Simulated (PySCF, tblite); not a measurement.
# C5H5NO: protonation, part 3 of 4

tblite 0.8.0 and PySCF 2.14.0. Atoms count from 0.

### 20 Single point (C₅H₆NO+, [OH2+]c1cccnc1): LC-wPBE/def2-TZVP

Geometry: PBE0-D3(BJ)/def2-SVP.

Job settings and geometry (Å):

```
{"job": {"kind": "sp", "xc": "LC-wPBE", "basis": "def2-TZVP", "grid": 2}, "charge": 1, "multiplicity": 1}
O      2.299916     0.649255     0.123915
C      0.903994     0.200609     0.072078
C     -0.068262     1.182165     0.046343
C     -1.379803     0.719644    -0.003160
C     -1.603554    -0.661482    -0.023250
N     -0.628848    -1.566712     0.003040
C      0.629553    -1.156955     0.050935
H      2.839020     0.438317    -0.664834
H      0.179760     2.245770     0.063763
H     -2.216183     1.420798    -0.026557
H     -2.625709    -1.051996    -0.062706
H      1.419088    -1.919791     0.072844
H      2.780708     0.433503     0.948331
```

The program printed:

```text
coarse grid: 11304 points
cycle   1  E = -323.6162502950  dE =  2.013e+00  |g| = 5.480e-01  |ddm| = 2.911e+00
cycle   2  E = -323.6559034181  dE = -3.965e-02  |g| = 4.892e-01  |ddm| = 9.361e-01
cycle   3  E = -323.7050509586  dE = -4.915e-02  |g| = 9.299e-02  |ddm| = 3.723e-01
cycle   4  E = -323.7070897472  dE = -2.039e-03  |g| = 2.889e-02  |ddm| = 1.273e-01
cycle   5  E = -323.7073003390  dE = -2.106e-04  |g| = 1.252e-02  |ddm| = 3.965e-02
cycle   6  E = -323.7073439096  dE = -4.357e-05  |g| = 2.786e-03  |ddm| = 1.940e-02
cycle   7  E = -323.7073486755  dE = -4.766e-06  |g| = 1.452e-03  |ddm| = 9.379e-03
final grid: 110472 points
cycle   8  E = -323.6830568308  dE = -9.260e-05  |g| = 5.339e-03  |ddm| = 5.862e-02
cycle   9  E = -323.6830588080  dE = -1.977e-06  |g| = 4.069e-03  |ddm| = 7.686e-03
cycle  10  E = -323.6830620522  dE = -3.244e-06  |g| = 8.454e-04  |ddm| = 3.201e-03
cycle  11  E = -323.6830622244  dE = -1.723e-07  |g| = 3.159e-04  |ddm| = 8.788e-04
cycle  12  E = -323.6830622586  dE = -3.417e-08  |g| = 1.111e-04  |ddm| = 3.844e-04
cycle  13  E = -323.6830622658  dE = -7.221e-09  |g| = 5.070e-05  |ddm| = 1.741e-04
converged SCF energy = -323.6830622658
```

Run time: 51 s. Hardware: 1 thread of Arm Neoverse N1, shared host; peak memory 0.71 GiB.

### 21 Protonation: LC-wPBE/def2-TZVP

This step combines the energies above: geometries from PBE0-D3(BJ)/def2-SVP, zero-point and thermal terms from GFN2-xTB.

Job settings and geometry (Å):

```
{"job": {"kind": "pa", "geom": {"xc": "PBE0", "basis": "def2-SVP", "d3": "d3bj", "grid": 1}, "level": {"xc": "LC-wPBE", "basis": "def2-TZVP"}}, "charge": 0, "multiplicity": 1}
O      2.263299     0.635147    -0.207146
C      0.988209     0.218828    -0.093651
C     -0.032373     1.168849    -0.016256
C     -1.341972     0.720731     0.104634
C     -1.590015    -0.652794     0.143747
N     -0.620050    -1.558591     0.067427
C      0.631284    -1.135746    -0.048669
H      2.845955    -0.131414    -0.251239
H      0.218671     2.231111    -0.050960
H     -2.168184     1.432312     0.169878
H     -2.613271    -1.031528     0.241211
H      1.416102    -1.903969    -0.111915
```

Output (the driver's rows laid out field by field):

```text
protonation site by site, LC-wPBE/def2-TZVP // PBE0-D3(BJ)/def2-SVP

row 1
  formula                 C5H6NO
  charge                  1
  multiplicity            1
  smiles                  Oc1ccc[nH+]c1
  kept                    yes
  pieces                  1
  point_group             Cs
  atom                    5
  element                 N
  electronic              970.0
  enthalpy                943.38
  free_energy             911.2
  share_gas               1.0

row 2
  formula                 C5H6NO
  charge                  1
  multiplicity            1
  smiles                  [OH2+]c1cccnc1
  kept                    yes
  pieces                  1
  point_group             Cs
  atom                    0
  element                 O
  electronic              745.21
  enthalpy                725.78
  free_energy             697.73
  share_gas               3.996e-38
```

Wall time 2.4 min (1 thread of Arm Neoverse N1, shared host); peak memory 0.71 GiB.

Energy given off on adding a proton (kJ/mol, gas phase, 298 K for the thermal columns):

```csv
site,product,electronic,enthalpy,free energy
N5,Oc1ccc[nH+]c1,970.0,943.4,911.2
O0,[OH2+]c1cccnc1,745.2,725.8,697.7
```

### 22 Single point (C5H5NO): PBE0-D3(BJ)/ma-def2-SVP

Geometry: PBE0-D3(BJ)/def2-SVP.

The job, as its differences from that of step 21:

```diff
@@ -1,2 +1,2 @@
-{"job": {"kind": "pa", "geom": {"xc": "PBE0", "basis": "def2-SVP", "d3": "d3bj", "grid": 1}, "level": {"xc": "LC-wPBE", "basis": "def2-TZVP"}}, "charge": 0, "multiplicity": 1}
+{"job": {"kind": "sp", "xc": "PBE0", "basis": "ma-def2-SVP", "d3": "d3bj", "grid": 2}, "charge": 0, "multiplicity": 1}
 O      2.263299     0.635147    -0.207146
```

The program printed:

```text
coarse grid: 10680 points
cycle   1  E = -322.8155228217  dE =  1.245e+00  |g| = 5.352e-01  |ddm| = 5.932e+00
cycle   2  E = -322.7673158996  dE =  4.821e-02  |g| = 7.485e-01  |ddm| = 3.095e+00
cycle   3  E = -322.8739095510  dE = -1.066e-01  |g| = 8.378e-02  |ddm| = 1.769e+00
cycle   4  E = -322.8752929899  dE = -1.383e-03  |g| = 3.198e-02  |ddm| = 1.841e-01
cycle   5  E = -322.8755262938  dE = -2.333e-04  |g| = 9.020e-03  |ddm| = 8.967e-02
cycle   6  E = -322.8755417217  dE = -1.543e-05  |g| = 5.130e-03  |ddm| = 2.183e-02
cycle   7  E = -322.8755483970  dE = -6.675e-06  |g| = 9.817e-04  |ddm| = 8.376e-03
final grid: 105104 points
cycle   8  E = -322.9235420646  dE = -2.208e-05  |g| = 8.298e-03  |ddm| = 1.124e-01
cycle   9  E = -322.9235223617  dE =  1.970e-05  |g| = 1.282e-02  |ddm| = 3.184e-02
cycle  10  E = -322.9235574783  dE = -3.512e-05  |g| = 1.397e-03  |ddm| = 2.077e-02
cycle  11  E = -322.9235579662  dE = -4.879e-07  |g| = 3.378e-04  |ddm| = 3.659e-03
cycle  12  E = -322.9235579916  dE = -2.543e-08  |g| = 1.309e-04  |ddm| = 7.787e-04
cycle  13  E = -322.9235579957  dE = -4.125e-09  |g| = 2.434e-05  |ddm| = 2.318e-04
converged SCF energy = -322.9235579957
```

It took 11 s on 1 thread of Arm Neoverse N1, shared host; peak memory 0.58 GiB.

### 23 Single point (C5H6NO+, Oc1ccc[nH+]c1): PBE0-D3(BJ)/ma-def2-SVP

Geometry: PBE0-D3(BJ)/def2-SVP.

Job settings and geometry (Å):

```
{"job": {"kind": "sp", "xc": "PBE0", "basis": "ma-def2-SVP", "d3": "d3bj", "grid": 2}, "charge": 1, "multiplicity": 1}
O      2.245976     0.656862    -0.287426
C      1.012330     0.228521    -0.093097
C     -0.025611     1.181558    -0.095750
C     -1.339685     0.788239     0.102031
C     -1.631589    -0.554611     0.304417
N     -0.623204    -1.434642     0.302216
C      0.669010    -1.107668     0.115154
H      2.905755    -0.049078    -0.273018
H      0.236402     2.230217    -0.257358
H     -2.149505     1.519534     0.100803
H     -2.637395    -0.944048     0.466548
H      1.395420    -1.922260     0.136626
H     -0.842615    -2.419558     0.451598
```

The program printed:

```text
coarse grid: 11304 points
cycle   1  E = -323.1718321378  dE =  1.605e+00  |g| = 5.659e-01  |ddm| = 5.891e+00
cycle   2  E = -323.0288304615  dE =  1.430e-01  |g| = 9.898e-01  |ddm| = 4.831e+00
cycle   3  E = -323.2419389194  dE = -2.131e-01  |g| = 9.076e-02  |ddm| = 2.856e+00
cycle   4  E = -323.2432728197  dE = -1.334e-03  |g| = 5.358e-02  |ddm| = 2.160e-01
cycle   5  E = -323.2439558518  dE = -6.830e-04  |g| = 1.032e-02  |ddm| = 8.332e-02
cycle   6  E = -323.2439776402  dE = -2.179e-05  |g| = 4.845e-03  |ddm| = 2.602e-02
cycle   7  E = -323.2439833108  dE = -5.671e-06  |g| = 8.513e-04  |ddm| = 8.487e-03
final grid: 110472 points
cycle   8  E = -323.2909825958  dE = -2.488e-05  |g| = 8.158e-03  |ddm| = 8.840e-02
cycle   9  E = -323.2909663997  dE =  1.620e-05  |g| = 1.220e-02  |ddm| = 4.123e-02
cycle  10  E = -323.2909972736  dE = -3.087e-05  |g| = 1.211e-03  |ddm| = 2.753e-02
cycle  11  E = -323.2909976074  dE = -3.338e-07  |g| = 2.507e-04  |ddm| = 2.077e-03
cycle  12  E = -323.2909976193  dE = -1.187e-08  |g| = 1.356e-04  |ddm| = 5.921e-04
cycle  13  E = -323.2909976243  dE = -5.071e-09  |g| = 2.821e-05  |ddm| = 1.938e-04
converged SCF energy = -323.2909976243
```

It took 12 s on 1 thread of Arm Neoverse N1, shared host; peak memory 0.58 GiB.

### 24 Single point (C5H6NO+, [OH2+]c1cccnc1): PBE0-D3(BJ)/ma-def2-SVP

Geometry: PBE0-D3(BJ)/def2-SVP.

Job settings and geometry (Å):

```
{"job": {"kind": "sp", "xc": "PBE0", "basis": "ma-def2-SVP", "d3": "d3bj", "grid": 2}, "charge": 1, "multiplicity": 1}
O      2.299916     0.649255     0.123915
C      0.903994     0.200609     0.072078
C     -0.068262     1.182165     0.046343
C     -1.379803     0.719644    -0.003160
C     -1.603554    -0.661482    -0.023250
N     -0.628848    -1.566712     0.003040
C      0.629553    -1.156955     0.050935
H      2.839020     0.438317    -0.664834
H      0.179760     2.245770     0.063763
H     -2.216183     1.420798    -0.026557
H     -2.625709    -1.051996    -0.062706
H      1.419088    -1.919791     0.072844
H      2.780708     0.433503     0.948331
```

The program printed:

```text
coarse grid: 11304 points
cycle   1  E = -323.0994748720  dE =  1.563e+00  |g| = 4.278e-01  |ddm| = 5.504e+00
cycle   2  E = -323.0434085383  dE =  5.607e-02  |g| = 6.549e-01  |ddm| = 3.169e+00
cycle   3  E = -323.1521561553  dE = -1.087e-01  |g| = 1.157e-01  |ddm| = 1.781e+00
cycle   4  E = -323.1545615257  dE = -2.405e-03  |g| = 5.395e-02  |ddm| = 3.281e-01
cycle   5  E = -323.1552327190  dE = -6.712e-04  |g| = 1.420e-02  |ddm| = 1.352e-01
cycle   6  E = -323.1552799261  dE = -4.721e-05  |g| = 6.297e-03  |ddm| = 3.031e-02
cycle   7  E = -323.1552901335  dE = -1.021e-05  |g| = 9.612e-04  |ddm| = 1.014e-02
cycle   8  E = -323.1552903531  dE = -2.197e-07  |g| = 3.858e-04  |ddm| = 2.198e-03
final grid: 110472 points
cycle   9  E = -323.2024859392  dE = -3.213e-05  |g| = 7.227e-03  |ddm| = 8.568e-02
cycle  10  E = -323.2024801400  dE =  5.799e-06  |g| = 9.230e-03  |ddm| = 2.530e-02
cycle  11  E = -323.2024982719  dE = -1.813e-05  |g| = 1.155e-03  |ddm| = 1.395e-02
cycle  12  E = -323.2024985627  dE = -2.908e-07  |g| = 3.501e-04  |ddm| = 2.883e-03
cycle  13  E = -323.2024985888  dE = -2.611e-08  |g| = 1.325e-04  |ddm| = 8.406e-04
cycle  14  E = -323.2024985930  dE = -4.207e-09  |g| = 2.395e-05  |ddm| = 2.440e-04
converged SCF energy = -323.2024985930
```

It took 12 s on 1 thread of Arm Neoverse N1, shared host; peak memory 0.59 GiB.

### 25 Protonation: PBE0-D3(BJ)/ma-def2-SVP

This step combines the energies above: geometries from PBE0-D3(BJ)/def2-SVP, zero-point and thermal terms from GFN2-xTB.

Job settings and geometry (Å):

```
{"job": {"kind": "pa", "geom": {"xc": "PBE0", "basis": "def2-SVP", "d3": "d3bj", "grid": 1}, "level": {"xc": "PBE0", "basis": "ma-def2-SVP", "d3": "d3bj"}}, "charge": 0, "multiplicity": 1}
O      2.263299     0.635147    -0.207146
C      0.988209     0.218828    -0.093651
C     -0.032373     1.168849    -0.016256
C     -1.341972     0.720731     0.104634
C     -1.590015    -0.652794     0.143747
N     -0.620050    -1.558591     0.067427
C      0.631284    -1.135746    -0.048669
H      2.845955    -0.131414    -0.251239
H      0.218671     2.231111    -0.050960
H     -2.168184     1.432312     0.169878
H     -2.613271    -1.031528     0.241211
H      1.416102    -1.903969    -0.111915
```

Output (the driver's rows laid out field by field):

```text
protonation site by site, PBE0-D3(BJ)/ma-def2-SVP // PBE0-D3(BJ)/def2-SVP

row 1
  formula                 C5H6NO
  charge                  1
  multiplicity            1
  smiles                  Oc1ccc[nH+]c1
  kept                    yes
  pieces                  1
  point_group             Cs
  atom                    5
  element                 N
  electronic              964.71
  enthalpy                938.1
  free_energy             905.92
  share_gas               1.0

row 2
  formula                 C5H6NO
  charge                  1
  multiplicity            1
  smiles                  [OH2+]c1cccnc1
  kept                    yes
  pieces                  1
  point_group             Cs
  atom                    0
  element                 O
  electronic              732.36
  enthalpy                712.93
  free_energy             684.88
  share_gas               1.886e-39
```

Wall time 35 s (1 thread of Arm Neoverse N1, shared host); peak memory 0.59 GiB.

Energy given off on adding a proton (kJ/mol, gas phase, 298 K for the thermal columns):

```csv
site,product,electronic,enthalpy,free energy
N5,Oc1ccc[nH+]c1,964.7,938.1,905.9
O0,[OH2+]c1cccnc1,732.4,712.9,684.9
```

### 26 Single point (C₅H₅NO): PBE0-D3(BJ)/6-311+G**

Geometry: PBE0-D3(BJ)/def2-SVP.

The job, as its differences from that of step 25:

```diff
@@ -1,2 +1,2 @@
-{"job": {"kind": "pa", "geom": {"xc": "PBE0", "basis": "def2-SVP", "d3": "d3bj", "grid": 1}, "level": {"xc": "PBE0", "basis": "ma-def2-SVP", "d3": "d3bj"}}, "charge": 0, "multiplicity": 1}
+{"job": {"kind": "sp", "xc": "PBE0", "basis": "6-311+G**", "d3": "d3bj", "grid": 2}, "charge": 0, "multiplicity": 1}
 O      2.263299     0.635147    -0.207146
```

The program printed:

```text
coarse grid: 10680 points
cycle   1  E = -323.1675352714  dE =  1.314e+00  |g| = 5.865e-01  |ddm| = 4.958e+00
cycle   2  E = -323.1106409722  dE =  5.689e-02  |g| = 8.271e-01  |ddm| = 2.577e+00
cycle   3  E = -323.2333744271  dE = -1.227e-01  |g| = 9.393e-02  |ddm| = 1.550e+00
cycle   4  E = -323.2350118806  dE = -1.637e-03  |g| = 3.710e-02  |ddm| = 2.258e-01
cycle   5  E = -323.2353187308  dE = -3.069e-04  |g| = 9.061e-03  |ddm| = 1.904e-01
cycle   6  E = -323.2353321979  dE = -1.347e-05  |g| = 5.585e-03  |ddm| = 3.171e-02
cycle   7  E = -323.2353398267  dE = -7.629e-06  |g| = 1.049e-03  |ddm| = 1.026e-02
final grid: 105104 points
cycle   8  E = -323.2300334172  dE = -3.596e-05  |g| = 8.741e-03  |ddm| = 1.181e-01
cycle   9  E = -323.2300130319  dE =  2.039e-05  |g| = 1.327e-02  |ddm| = 3.272e-02
cycle  10  E = -323.2300484520  dE = -3.542e-05  |g| = 1.591e-03  |ddm| = 2.004e-02
cycle  11  E = -323.2300490169  dE = -5.650e-07  |g| = 4.656e-04  |ddm| = 5.239e-03
cycle  12  E = -323.2300490610  dE = -4.402e-08  |g| = 2.020e-04  |ddm| = 2.038e-03
cycle  13  E = -323.2300490705  dE = -9.513e-09  |g| = 3.077e-05  |ddm| = 3.807e-04
converged SCF energy = -323.2300490705
```

It took 14 s on 1 thread of Arm Neoverse N1, shared host; peak memory 0.63 GiB.

### 27 Single point (C₅H₆NO+, Oc1ccc[nH+]c1): PBE0-D3(BJ)/6-311+G**

Geometry: PBE0-D3(BJ)/def2-SVP.

Job settings and geometry (Å):

```
{"job": {"kind": "sp", "xc": "PBE0", "basis": "6-311+G**", "d3": "d3bj", "grid": 2}, "charge": 1, "multiplicity": 1}
O      2.245976     0.656862    -0.287426
C      1.012330     0.228521    -0.093097
C     -0.025611     1.181558    -0.095750
C     -1.339685     0.788239     0.102031
C     -1.631589    -0.554611     0.304417
N     -0.623204    -1.434642     0.302216
C      0.669010    -1.107668     0.115154
H      2.905755    -0.049078    -0.273018
H      0.236402     2.230217    -0.257358
H     -2.149505     1.519534     0.100803
H     -2.637395    -0.944048     0.466548
H      1.395420    -1.922260     0.136626
H     -0.842615    -2.419558     0.451598
```

The program printed:

```text
coarse grid: 11304 points
cycle   1  E = -323.5275081787  dE =  1.672e+00  |g| = 6.076e-01  |ddm| = 3.844e+00
cycle   2  E = -323.3702740883  dE =  1.572e-01  |g| = 1.060e+00  |ddm| = 2.746e+00
cycle   3  E = -323.6018271529  dE = -2.316e-01  |g| = 1.035e-01  |ddm| = 1.712e+00
cycle   4  E = -323.6035707945  dE = -1.744e-03  |g| = 5.875e-02  |ddm| = 1.836e-01
cycle   5  E = -323.6043478822  dE = -7.771e-04  |g| = 1.282e-02  |ddm| = 7.373e-02
cycle   6  E = -323.6043823202  dE = -3.444e-05  |g| = 5.319e-03  |ddm| = 2.243e-02
cycle   7  E = -323.6043887626  dE = -6.442e-06  |g| = 1.126e-03  |ddm| = 6.852e-03
final grid: 110472 points
cycle   8  E = -323.5976700914  dE = -3.891e-05  |g| = 8.491e-03  |ddm| = 1.110e-01
cycle   9  E = -323.5976540259  dE =  1.607e-05  |g| = 1.242e-02  |ddm| = 2.619e-02
cycle  10  E = -323.5976841357  dE = -3.011e-05  |g| = 1.341e-03  |ddm| = 1.722e-02
cycle  11  E = -323.5976844778  dE = -3.421e-07  |g| = 3.372e-04  |ddm| = 2.024e-03
cycle  12  E = -323.5976844990  dE = -2.121e-08  |g| = 1.699e-04  |ddm| = 7.808e-04
cycle  13  E = -323.5976845067  dE = -7.689e-09  |g| = 3.783e-05  |ddm| = 2.052e-04
converged SCF energy = -323.5976845067
```

Run time: 15 s. Hardware: 1 thread of Arm Neoverse N1, shared host; peak memory 0.62 GiB.

### 28 Single point (C₅H₆NO+, [OH2+]c1cccnc1): PBE0-D3(BJ)/6-311+G**

Geometry: PBE0-D3(BJ)/def2-SVP.

Job settings and geometry (Å):

```
{"job": {"kind": "sp", "xc": "PBE0", "basis": "6-311+G**", "d3": "d3bj", "grid": 2}, "charge": 1, "multiplicity": 1}
O      2.299916     0.649255     0.123915
C      0.903994     0.200609     0.072078
C     -0.068262     1.182165     0.046343
C     -1.379803     0.719644    -0.003160
C     -1.603554    -0.661482    -0.023250
N     -0.628848    -1.566712     0.003040
C      0.629553    -1.156955     0.050935
H      2.839020     0.438317    -0.664834
H      0.179760     2.245770     0.063763
H     -2.216183     1.420798    -0.026557
H     -2.625709    -1.051996    -0.062706
H      1.419088    -1.919791     0.072844
H      2.780708     0.433503     0.948331
```

The program printed:

```text
coarse grid: 11304 points
cycle   1  E = -323.4601086633  dE =  1.625e+00  |g| = 4.616e-01  |ddm| = 5.078e+00
cycle   2  E = -323.3993211898  dE =  6.079e-02  |g| = 6.936e-01  |ddm| = 3.261e+00
cycle   3  E = -323.5147503360  dE = -1.154e-01  |g| = 1.375e-01  |ddm| = 2.061e+00
cycle   4  E = -323.5181646193  dE = -3.414e-03  |g| = 5.883e-02  |ddm| = 3.097e-01
cycle   5  E = -323.5189030281  dE = -7.384e-04  |g| = 1.635e-02  |ddm| = 1.795e-01
cycle   6  E = -323.5189640488  dE = -6.102e-05  |g| = 6.840e-03  |ddm| = 3.049e-02
cycle   7  E = -323.5189756359  dE = -1.159e-05  |g| = 1.275e-03  |ddm| = 1.039e-02
cycle   8  E = -323.5189760197  dE = -3.838e-07  |g| = 4.357e-04  |ddm| = 3.378e-03
final grid: 110472 points
cycle   9  E = -323.5125346929  dE = -4.670e-05  |g| = 7.459e-03  |ddm| = 1.129e-01
cycle  10  E = -323.5125293707  dE =  5.322e-06  |g| = 9.175e-03  |ddm| = 2.742e-02
cycle  11  E = -323.5125462677  dE = -1.690e-05  |g| = 1.221e-03  |ddm| = 1.569e-02
cycle  12  E = -323.5125465357  dE = -2.680e-07  |g| = 4.489e-04  |ddm| = 3.836e-03
cycle  13  E = -323.5125465757  dE = -4.004e-08  |g| = 1.867e-04  |ddm| = 1.858e-03
cycle  14  E = -323.5125465839  dE = -8.166e-09  |g| = 3.175e-05  |ddm| = 3.621e-04
converged SCF energy = -323.5125465839
```

It took 16 s on 1 thread of Arm Neoverse N1, shared host; peak memory 0.64 GiB.

### 29 Protonation: PBE0-D3(BJ)/6-311+G**

This step combines the energies above: geometries from PBE0-D3(BJ)/def2-SVP, zero-point and thermal terms from GFN2-xTB.

Job settings and geometry (Å):

```
{"job": {"kind": "pa", "geom": {"xc": "PBE0", "basis": "def2-SVP", "d3": "d3bj", "grid": 1}, "level": {"xc": "PBE0", "basis": "6-311+G**", "d3": "d3bj"}}, "charge": 0, "multiplicity": 1}
O      2.263299     0.635147    -0.207146
C      0.988209     0.218828    -0.093651
C     -0.032373     1.168849    -0.016256
C     -1.341972     0.720731     0.104634
C     -1.590015    -0.652794     0.143747
N     -0.620050    -1.558591     0.067427
C      0.631284    -1.135746    -0.048669
H      2.845955    -0.131414    -0.251239
H      0.218671     2.231111    -0.050960
H     -2.168184     1.432312     0.169878
H     -2.613271    -1.031528     0.241211
H      1.416102    -1.903969    -0.111915
```

Output (the driver's rows laid out field by field):

```text
protonation site by site, PBE0-D3(BJ)/6-311+G** // PBE0-D3(BJ)/def2-SVP

row 1
  formula                 C5H6NO
  charge                  1
  multiplicity            1
  smiles                  Oc1ccc[nH+]c1
  kept                    yes
  pieces                  1
  point_group             Cs
  atom                    5
  element                 N
  electronic              965.23
  enthalpy                938.61
  free_energy             906.43
  share_gas               1.0

row 2
  formula                 C5H6NO
  charge                  1
  multiplicity            1
  smiles                  [OH2+]c1cccnc1
  kept                    yes
  pieces                  1
  point_group             Cs
  atom                    0
  element                 O
  electronic              741.7
  enthalpy                722.27
  free_energy             694.22
  share_gas               6.644e-38
```

Run time: 45 s. Hardware: 1 thread of Arm Neoverse N1, shared host; peak memory 0.64 GiB.

Energy given off on adding a proton (kJ/mol, gas phase, 298 K for the thermal columns):

| site | product | electronic | enthalpy | free energy |
| --- | --- | --- | --- | --- |
| N5 | Oc1ccc[nH+]c1 | 965.2 | 938.6 | 906.4 |
| O0 | [OH2+]c1cccnc1 | 741.7 | 722.3 | 694.2 |

### 30 Single point (C5H5NO): HF/def2-TZVP

Geometry: PBE0-D3(BJ)/def2-SVP.

The job, as its differences from that of step 29:

```diff
@@ -1,2 +1,2 @@
-{"job": {"kind": "pa", "geom": {"xc": "PBE0", "basis": "def2-SVP", "d3": "d3bj", "grid": 1}, "level": {"xc": "PBE0", "basis": "6-311+G**", "d3": "d3bj"}}, "charge": 0, "multiplicity": 1}
+{"job": {"kind": "sp", "xc": "HF", "basis": "def2-TZVP", "grid": 2}, "charge": 0, "multiplicity": 1}
 O      2.263299     0.635147    -0.207146
```

The program printed:

```text
final grid: 105104 points
cycle   1  E = -321.5599627860  dE =  2.043e+00  |g| = 6.292e-01  |ddm| = 2.937e+00
cycle   2  E = -321.6493913886  dE = -8.943e-02  |g| = 3.207e-01  |ddm| = 8.777e-01
cycle   3  E = -321.6690466102  dE = -1.966e-02  |g| = 8.966e-02  |ddm| = 2.675e-01
cycle   4  E = -321.6713596992  dE = -2.313e-03  |g| = 1.977e-02  |ddm| = 1.154e-01
cycle   5  E = -321.6714919649  dE = -1.323e-04  |g| = 7.225e-03  |ddm| = 3.021e-02
cycle   6  E = -321.6715177863  dE = -2.582e-05  |g| = 3.640e-03  |ddm| = 1.012e-02
cycle   7  E = -321.6715267032  dE = -8.917e-06  |g| = 1.356e-03  |ddm| = 6.792e-03
cycle   8  E = -321.6715285687  dE = -1.866e-06  |g| = 6.368e-04  |ddm| = 2.961e-03
cycle   9  E = -321.6715290682  dE = -4.995e-07  |g| = 2.658e-04  |ddm| = 1.981e-03
cycle  10  E = -321.6715291635  dE = -9.533e-08  |g| = 1.139e-04  |ddm| = 9.268e-04
cycle  11  E = -321.6715291759  dE = -1.242e-08  |g| = 4.058e-05  |ddm| = 3.360e-04
cycle  12  E = -321.6715291771  dE = -1.190e-09  |g| = 1.235e-05  |ddm| = 9.726e-05
converged SCF energy = -321.6715291771
```

It took 8.4 s on 1 thread of Arm Neoverse N1, shared host; peak memory 0.64 GiB.

(Part 3 of 4 ends here.)
